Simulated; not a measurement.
**wB97M-V/6-31G(d) (spherical functions) run of C2H7NSi (SMILES C=N[SiH2]C)**

Aim: the vertical ionisation energy of C2H7NSi at wB97M-V/6-31G* (spherical functions), from 2 runs. 

The results are computed with an electronic-structure code.

63 further runs of the same task are left out: 63 set aside as unsound or not needed. Runs told in other sessions of the task aren't counted.

### 1 The structure to begin with

C2H7NSi has 11 atoms, charge 0, and is taken as a singlet. SMILES: `C=N[SiH2]C`. Geometry: relaxed at PBE0-D4/def2-TZVP. This is one conformer, not always the lowest.

Bond lengths: C1–N2 1.257 Å, N2–Si3 1.747 Å, Si3–C4 1.862 Å, C1–H5 1.097 Å, C1–H6 1.103 Å, Si3–H7 1.497 Å, Si3–H8 1.486 Å, C4–H9 1.092 Å, C4–H10 1.093 Å, C4–H11 1.092 Å. Some angles: C1–N2–Si3 124.0°, N2–Si3–C4 108.8°, N2–C1–H5 120.4°, N2–C1–H6 124.2°, N2–Si3–H7 110.9°, N2–Si3–H8 106.9°, C4–Si3–H7 110.6°, C4–Si3–H8 110.8°, Si3–C4–H9 110.4°, Si3–C4–H10 110.6°.

### 2 A single-point energy at wB97M-V/6-31G(d) (spherical functions)

Input file run.yaml:

```yaml
crystal:
  periodic: [false, false, false]
  atoms:
    - {symbol: C, position_ang: [-0.763200, 2.027200, 0.389900]}
    - {symbol: N, position_ang: [-0.749500, 1.001600, -0.336400]}
    - {symbol: Si, position_ang: [-0.379200, -0.602800, 0.247400]}
    - {symbol: C, position_ang: [1.068600, -1.271000, -0.713200]}
    - {symbol: H, position_ang: [-0.997700, 3.009000, -0.039500]}
    - {symbol: H, position_ang: [-0.550300, 2.023600, 1.471900]}
    - {symbol: H, position_ang: [-0.075100, -0.581600, 1.713400]}
    - {symbol: H, position_ang: [-1.590400, -1.434700, 0.023400]}
    - {symbol: H, position_ang: [0.849500, -1.270200, -1.783000]}
    - {symbol: H, position_ang: [1.292800, -2.296000, -0.407900]}
    - {symbol: H, position_ang: [1.959900, -0.662200, -0.545500]}
basis:
  gaussian: {orbitals: 6-31G_st_-spherical.json}
accuracy: high
output: {orbitals: {seedname: orbitals}}
hamiltonian: {xc: {name: wB97M-V}}
magnetization: {spin_polarized: false, initial_magnetization: 0}
```

The basis set 6-31G* is read from a file made from the Basis Set Exchange's data (not shown).

Started as:

```console
$ dft run run.yaml --threads 1 --pin off --max-ram 3480MiB --events-out events.jsonl --progress --plain --runs-dir runs
```

The log of the run:

```text
Warning: RAYON_NUM_THREADS=1 ignored (pool sized by the plan → 1); use --threads N
Functional definition: wB97M-V
  name "wB97M-V"
  parameter omega = 0.3/bohr
  parameter cx = 0.15
  parameter cx01 = 1.007
  parameter cx10 = 0.259
  parameter css00 = 0.443
  parameter css04 = -1.437
  parameter css10 = -4.535
  parameter css20 = -3.390
  parameter css43 = 4.278
  parameter cos00 = 1.000
  parameter cos10 = 1.358
  parameter cos20 = 2.924
  parameter cos21 = -8.812
  parameter cos60 = -1.390
  parameter cos61 = 9.142
  parameter b = 6.0
  parameter c = 0.01
  gx(w, u) = 1 - cx + cx01*u + cx10*w
  gss(w, u) = css00 + css04*u^4 + css10*w + css20*w^2 + css43*w^4*u^3
  gos(w, u) = cos00 + cos10*w + (cos20 + cos21*u)*w^2 + (cos60 + cos61*u)*w^6
  exchange = spin_sum(e_x_unif_sr(omega)*gx(b97_w, b97_u_x)) + cx*exact_x_sr(omega) + exact_x_lr(omega)
  correlation = spin_sum(e_c_pw_mod_same_spin*gss(b97_w, b97_u_same))
      + integral(e_c_pw_mod_opposite_spin*gos(b97_w_opposite, b97_u_opposite)) + vv10(b, c)
1802 factors; integrals over basis functions are off by at most 3.9e-9 eV
369 factors; integrals over basis functions are off by at most 2.0e-9 eV
mean field evaluation 1: about -11548.0267 eV, gradient 4.4e1 eV
mean field evaluation 2: about -11548.0650 eV, gradient 4.5e1 eV
mean field evaluation 4: about -11552.2938 eV, gradient 1.8e0 eV
mean field evaluation 8: about -11552.4626 eV, gradient 1.0e-1 eV
mean field evaluation 16: about -11552.4627 eV, gradient 4.2e-5 eV
mean field -11552.46267772 eV, -424.5451728658 hartree, gradient 4.7e-8 eV, S^2 0.000000; 0 other end points of the search recorded, 0 dependent functions left out
reference -11552.46268199 eV, -424.5451730226 hartree; 20, 20 occupied and 54, 54 virtual orbitals, 1802 factors
Total energy: -11552.46268199 eV, -424.5451730226 hartree
```

Run time: 81 s. Hardware: 1 thread of Arm Neoverse V1, shared host; peak memory 0.52 GiB.

### 3 The doublet cation

Input file input.yaml:

```yaml
crystal:
  periodic: [false, false, false]
  atoms:
    - {symbol: C, position_ang: [-0.763200, 2.027200, 0.389900]}
    - {symbol: N, position_ang: [-0.749500, 1.001600, -0.336400]}
    - {symbol: Si, position_ang: [-0.379200, -0.602800, 0.247400]}
    - {symbol: C, position_ang: [1.068600, -1.271000, -0.713200]}
    - {symbol: H, position_ang: [-0.997700, 3.009000, -0.039500]}
    - {symbol: H, position_ang: [-0.550300, 2.023600, 1.471900]}
    - {symbol: H, position_ang: [-0.075100, -0.581600, 1.713400]}
    - {symbol: H, position_ang: [-1.590400, -1.434700, 0.023400]}
    - {symbol: H, position_ang: [0.849500, -1.270200, -1.783000]}
    - {symbol: H, position_ang: [1.292800, -2.296000, -0.407900]}
    - {symbol: H, position_ang: [1.959900, -0.662200, -0.545500]}
basis:
  gaussian:
    orbitals: 6-31G_st_-spherical.json
total_charge: 1
magnetization:
  spin_polarized: true
  initial_magnetization: 1
hamiltonian:
  xc: {name: wB97M-V}
accuracy: high
output:
  orbitals: {seedname: orbitals}
```

The basis set 6-31G* is read from a file made from the Basis Set Exchange's data (not shown).

Started as:

```console
$ dft run input.yaml --threads 1 --pin off --max-ram 3480MiB --events-out events.jsonl --progress --plain --runs-dir runs
```

The log of the run (excerpt; [...] marks lines left out):

```text
Warning: RAYON_NUM_THREADS=1 ignored (pool sized by the plan → 1); use --threads N
[... 2 set-up lines as earlier in the session ...]
[...]
  gx(w, u) = 1 - cx + cx01*u + cx10*w
  gss(w, u) = css00 + css04*u^4 + css10*w + css20*w^2 + css43*w^4*u^3
  gos(w, u) = cos00 + cos10*w + (cos20 + cos21*u)*w^2 + (cos60 + cos61*u)*w^6
[...]
      + integral(e_c_pw_mod_opposite_spin*gos(b97_w_opposite, b97_u_opposite)) + vv10(b, c)
1802 factors; integrals over basis functions are off by at most 3.9e-9 eV
369 factors; integrals over basis functions are off by at most 2.0e-9 eV
[...]
mean field -11543.19891662 eV, -424.2047359244 hartree, gradient 8.4e-8 eV, S^2 0.760429; 2 other end points of the search recorded, 0 dependent functions left out
reference -11543.19892075 eV, -424.2047360763 hartree; 20, 19 occupied and 54, 55 virtual orbitals, 1802 factors
Total energy: -11543.19892075 eV, -424.2047360763 hartree
```

It took 2.8 min on 1 thread of Arm Neoverse V1, shared host; peak memory 0.99 GiB.

### 4 Results

At wB97M-V/6-31G* (spherical functions):

```
                                          quantity          value
                     singlet C2H7NSi: total energy  -424.54517 Eh
                      singlet C2H7NSi: HOMO energy       -9.17 eV
                      singlet C2H7NSi: LUMO energy        1.93 eV
                    singlet C2H7NSi: HOMO–LUMO gap       11.11 eV
                      doublet cation: total energy  -424.20474 Eh
doublet cation: HOMO energy (highest over α and β)      -16.10 eV
 doublet cation: LUMO energy (lowest over α and β)       -9.28 eV
                              doublet cation: ⟨S²⟩          0.760
vertical ionisation energy (to the doublet cation)       9.264 eV
```

What this shows: Removing an electron at fixed nuclei costs 9.26 eV (214 kcal/mol). The negative HOMO energy of the first species, 9.17 eV, lies 0.09 eV below that difference.
